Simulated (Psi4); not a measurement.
**F2Mn (MnF2), step by step**

Wanted: a geometry optimisation (UB3LYP-D4/def2-TZVP), then the harmonic vibrations of F2Mn (MnF2). 

The calculation is run with Psi4 1.11.

## 1. The structure to begin with

F2Mn: 3 atoms, total charge 0, spin state sextet. SMILES: `[F][Mn][F]`. Geometry: a GFN2-xTB relaxation, a rough one for these elements and not checked as a minimum. The run starts from this shape.

Bond lengths: Mn1–F2 1.706 Å, Mn1–F3 1.706 Å. Angles: F2–Mn1–F3 178.7°.

## 2. A geometry optimisation at UB3LYP-D4/def2-TZVP (density fitting) (run 1)

Input file f2mn.xyz:

```xyz
3
F2Mn
Mn    -0.010940    -0.006290    -0.000170
F     -0.010150    -0.016210     1.705750
F      0.021090     0.022500    -1.705580
```

Input file f2mn.py:

```python
import psi4

psi4.set_memory(1600000000)
psi4.set_num_threads(1)
psi4.set_output_file('output.dat', False)

with open('f2mn.xyz') as f:
    atoms = ''.join(f.readlines()[2:])
m = psi4.geometry('0 6\n' + atoms + '')

psi4.set_options(dict(basis='def2-TZVP', reference='uks', geom_maxiter=60))

e_tot = psi4.optimize("b3lyp-d4")
print(f'b3lyp-d4 energy: {e_tot:.10f} Eh')
m.save_xyz_file('final.xyz', False)
for k, v in sorted(psi4.core.scalar_variables().items()):
    print(f'{k:45s} {v:18.10f}')
```

Started as:

```
$ python f2mn.py
```

output.dat:

```text
Psi4 1.11 release

gradient() will perform analytic gradient computation.

   => Loading Basis Set <=

    Name: DEF2-TZVP
    Role: ORBITAL
    Keyword: BASIS

   => B3LYP-D4(BJ,EEQ)ATM: Empirical Dispersion <=

        a1 =       0.408680
        a2 =       4.538071
       alp =      16.000000
        s6 =       1.000000
        s8 =       2.029294
        s9 =       1.000000
        ga =       3.000000
        gc =       2.000000
        wf =       6.000000

         ---------------------------------------------------------
                                   SCF
                              UKS Reference
                        1 Threads,   1525 MiB Core
         ---------------------------------------------------------

  ==> Geometry <==

    Molecular point group: cs
    Full point group: Cs

    Geometry (in Angstrom), charge = 0, multiplicity = 6:

[... 197 lines left out ...]
   @S   Expected:                2.500000000E+00
[... 352 lines left out ...]
  Energy and wave function converged.
[... 259 lines left out ...]
   @DF-UKS iter   7: -1350.92170266612470   -3.56295e-10   5.60698e-08 DIIS
[... 253 lines left out ...]
   @DF-UKS iter   4: -1350.92171239787376   -6.83872e-09   7.27945e-07 DIIS
[... 242 lines left out ...]
   @DF-UKS iter   2: -1350.92171376360238   -3.96246e-08   2.56447e-06 DIIS
[... 242 lines left out ...]
   @DF-UKS iter   1: -1350.92171500062091   -2.94660e-05   6.40924e-06 DIIS
[... 241 lines left out ...]
                           Total Energy        Delta E     RMS |[F,P]|
[... 198 lines left out ...]
	  Convergence Criteria     1.00e-06 *    3.00e-04 *             o    1.20e-03 *             o
[... 4 lines left out ...]
Next Geometry in Ang
	Fragment 1 (Ang)

	   Mn  -0.0001787866   0.0000024341   0.0000000000
	    F   0.0242446110   1.7973943777   0.0000000000
	    F  -0.0246274625  -1.7973891658   0.0000000000

    Final optimized geometry and variables:
    Molecular point group: cs
    Full point group: Cs

    Geometry (in Angstrom), charge = 0, multiplicity = 6:

    MN           0.000296892979    -0.000004041780     0.000000000000
    F            0.024006934139     1.797409597745     0.000000000000
    F           -0.024865465214    -1.797397910054     0.000000000000

[set-up sections that repeat, and orbital energies of the middle runs, are left out above]
```

On the terminal:

```text
Optimizer: Optimization complete!
b3lyp-d4 energy: -1350.9217158736 Eh
B3LYP-D4(BJ,EEQ)ATM DISPERSION CORRECTION ENERGY      -0.0018074879
CURRENT ENERGY                                  -1350.9217158736
CURRENT REFERENCE ENERGY                        -1350.9217158736
DD SOLVATION ENERGY                                 0.0000000000
DFT FUNCTIONAL TOTAL ENERGY                     -1350.9199083857
DFT TOTAL ENERGY                                -1350.9217158736
DFT VV10 ENERGY                                     0.0000000000
DFT XC ENERGY                                     -58.9647676357
DISPERSION CORRECTION ENERGY                       -0.0018074879
GRID ELECTRONS ALPHA                               23.9999862640
GRID ELECTRONS BETA                                18.9999870654
GRID ELECTRONS TOTAL                               42.9999733294
NUCLEAR REPULSION ENERGY                          144.3957249989
ONE-ELECTRON ENERGY                             -2153.7575493299
OPTIMIZATION ITERATIONS                             7.0000000000
PCM POLARIZATION ENERGY                             0.0000000000
PE ENERGY                                           0.0000000000
SCF ITERATION ENERGY                            -1350.9217158736
SCF ITERATIONS                                      8.0000000000
SCF TOTAL ENERGY                                -1350.9217158736
TWO-ELECTRON ENERGY                               717.4066835810
XC GRID RADIAL POINTS                              75.0000000000
XC GRID SPHERICAL POINTS                          302.0000000000
XC GRID TOTAL POINTS                            65682.0000000000
```

Wall time 28 s (1 thread of Intel Xeon 6975P-C (Granite Rapids), shared host); peak memory 0.46 GiB.

Steps, from the record of the run:

| step | energy from the first frame kept (eV) | largest force (eV/Å) |
| --- | --- | --- |
| 0 | 0.0000 | 2.7473 |
| 1 | -0.2259 | 0.3554 |
| 2 | -0.2308 | 0.0764 |
| 3 | -0.2311 | 0.0181 |
| 4 | -0.2311 | 0.0123 |
| 5 | -0.2311 | 0.0072 |
| 6 | -0.2311 | 0.0009 |

After the run. Bond lengths: Mn1–F2 1.798 Å, Mn1–F3 1.798 Å. Angles: F2–Mn1–F3 180.0°.

## 3. Vibrational wavenumbers at UB3LYP-D4/def2-TZVP (density fitting) (run 2)

Input file f2mn.xyz:

```xyz
3
F2Mn
Mn     0.000000     0.000000     0.000000
F      0.000000     0.000000    -1.797570
F      0.000000     0.000000     1.797570
```

Input file calc.py:

```python
import psi4

psi4.set_memory('1600 MB')
psi4.set_num_threads(1)
psi4.core.set_output_file('output.dat', False)

with open('f2mn.xyz') as f:
    atoms = ''.join(f.readlines()[2:])
m = psi4.geometry('0 6\n' + atoms + 'symmetry c1')

psi4.set_options({
    'basis': 'def2-TZVP',
    'reference': 'uks',
    't': 400.0,
    'rotational_symmetry_number': 2,
})

e_tot, wfn = psi4.frequency('B3LYP-D4', return_wfn=True)
print('E =', round(e_tot, 9))
print('wavenumbers / cm^-1:', wfn.frequencies().np.round(1))
for k in ('ZPVE', 'ENTHALPY', 'GIBBS FREE ENERGY'):
    print(f'{k}: {psi4.variable(k):.8f} Eh')
for k, v in sorted(psi4.core.scalar_variables().items()):
    print(f'{k:45s} {v:18.10f}')
```

Started as:

```
$ python calc.py
```

output.dat:

```text
Psi4 1.11 release

gradient() will perform analytic gradient computation.

   => Loading Basis Set <=

    Name: DEF2-TZVP
    Role: ORBITAL
    Keyword: BASIS

   => B3LYP-D4(BJ,EEQ)ATM: Empirical Dispersion <=

        a1 =       0.408680
        a2 =       4.538071
       alp =      16.000000
        s6 =       1.000000
        s8 =       2.029294
        s9 =       1.000000
        ga =       3.000000
        gc =       2.000000
        wf =       6.000000

         ---------------------------------------------------------
                                   SCF
                              UKS Reference
                        1 Threads,   1525 MiB Core
         ---------------------------------------------------------

  ==> Geometry <==

    Molecular point group: c1
    Full point group: D_inf_h

    Geometry (in Bohr), charge = 0, multiplicity = 6:

[... 256 lines left out ...]
 Dipole Z            :         -0.0000000            0.0000000           -0.0000000
[... 388 lines left out ...]
  @DF-UKS Final Energy: -1350.92171587869916
[... 341 lines left out ...]
   @DF-UKS iter  12: -1350.92171587909002   -1.54228e-09   4.96588e-08 DIIS
[... 372 lines left out ...]
   @DF-UKS iter   1: -1343.00189404641583    6.60413e+00   4.96225e-02 DIIS/ADIIS
[... 256 lines left out ...]
    DFT Exchange-Correlation Energy =     -58.9647672676627153
[... 346 lines left out ...]
   @S^2 Observed:                8.760004134E+00
[... 364 lines left out ...]
   @DF-UKS iter   9: -1350.92171421158196   -9.42550e-06   1.45192e-05 DIIS
[... 410 lines left out ...]
    Translational S                         40.960 [cal/(mol K)]      171.375 [J/(mol K)]       0.06527315 [mEh/K] (mol. weight = 92.9349 [u], P = 101325.00 [Pa])
[... 49 lines left out ...]
  Gibbs free energy, G = H - T * S
    Electronic contrib to G beyond E_e      -1.424 [kcal/mol]       -5.959 [kJ/mol]      -0.00226967 [Eh]
    Translational contrib to G             -14.397 [kcal/mol]      -60.235 [kJ/mol]      -0.02294245 [Eh]
    Rotational contrib to G                 -5.501 [kcal/mol]      -23.015 [kJ/mol]      -0.00876585 [Eh]
    Vibrational contrib to G                 0.433 [kcal/mol]        1.813 [kJ/mol]       0.00069054 [Eh]
  Correction G                             -20.888 [kcal/mol]      -87.396 [kJ/mol]      -0.03328742 [Eh]
  Total G, Gibbs energy at  400.00 [K]                                                -1350.95500331 [Eh]
  *** Absolute Gibbs energy, not a free energy of formation ***

[set-up sections that repeat, and orbital energies of the middle runs, are left out above]
```

On the terminal:

```text
Warning: used thermodynamics relations inappropriate for low-frequency modes: ['124.7098' '124.7098' '577.3744']
E = -1350.921715886
wavenumbers / cm^-1: [124.7 124.7 577.4 725. ]
ZPVE: 0.00353519 Eh
ENTHALPY: -1350.91109980 Eh
GIBBS FREE ENERGY: -1350.95500331 Eh
B3LYP-D4(BJ,EEQ)ATM DISPERSION CORRECTION ENERGY      -0.0018074878
CURRENT ENERGY                                  -1350.9217158857
CURRENT REFERENCE ENERGY                        -1350.9217158857
DD SOLVATION ENERGY                                 0.0000000000
DFT FUNCTIONAL TOTAL ENERGY                     -1350.9199083979
DFT TOTAL ENERGY                                -1350.9217158857
DFT VV10 ENERGY                                     0.0000000000
DFT XC ENERGY                                     -58.9647672856
DISPERSION CORRECTION ENERGY                       -0.0018074878
ENTHALPY                                        -1350.9110998013
ENTHALPY CORRECTION                                 0.0106160845
FINDIF NUMBER                                      13.0000000000
GIBBS FREE ENERGY                               -1350.9550033101
GIBBS FREE ENERGY CORRECTION                       -0.0332874244
GRID ELECTRONS ALPHA                               23.9999862634
GRID ELECTRONS BETA                                18.9999870648
GRID ELECTRONS TOTAL                               42.9999733281
NUCLEAR REPULSION ENERGY                          144.3957241352
ONE-ELECTRON ENERGY                             -2153.7575387446
PCM POLARIZATION ENERGY                             0.0000000000
PE ENERGY                                           0.0000000000
SCF ITERATION ENERGY                            -1350.9217158857
SCF ITERATIONS                                     13.0000000000
SCF TOTAL ENERGY                                -1350.9217158857
THERMAL ENERGY                                  -1350.9123665255
THERMAL ENERGY CORRECTION                           0.0093493603
TWO-ELECTRON ENERGY                               717.4066734971
ZERO K ENTHALPY                                 -1350.9181806992
ZPVE                                                0.0035351865
```

Wall time 61 s (1 thread of Intel Xeon 6975P-C (Granite Rapids), shared host); peak memory 0.49 GiB.

## 4. Summary of results

```
                                                                          quantity             value
                               run 1, UB3LYP-D4/def2-TZVP: total energy at the end    -1350.92172 Eh
                                         run 1, UB3LYP-D4/def2-TZVP: dipole moment            0.00 D
                    run 1, UB3LYP-D4/def2-TZVP: HOMO energy (highest over α and β)          -8.46 eV
                     run 1, UB3LYP-D4/def2-TZVP: LUMO energy (lowest over α and β)          -3.42 eV
                                     run 1, UB3LYP-D4/def2-TZVP: dispersion energy      -4.75 kJ/mol
                                                  run 1, UB3LYP-D4/def2-TZVP: ⟨S²⟩             8.760
                            run 2, UB3LYP-D4/def2-TZVP: lowest harmonic wavenumber          125 cm⁻¹
                           run 2, UB3LYP-D4/def2-TZVP: highest harmonic wavenumber          725 cm⁻¹
                                     run 2, UB3LYP-D4/def2-TZVP: zero-point energy        9.3 kJ/mol
run 2, UB3LYP-D4/def2-TZVP: ideal-gas entropy at 400 K (symmetry number 2 as used)  68.9 cal/(mol K)
```

**Reading.** The optimisation (run 1, UB3LYP-D4/def2-TZVP) took 7 steps and changed the energy by -0.231 eV. All 4 modes are real, so the shape is a minimum at this level.
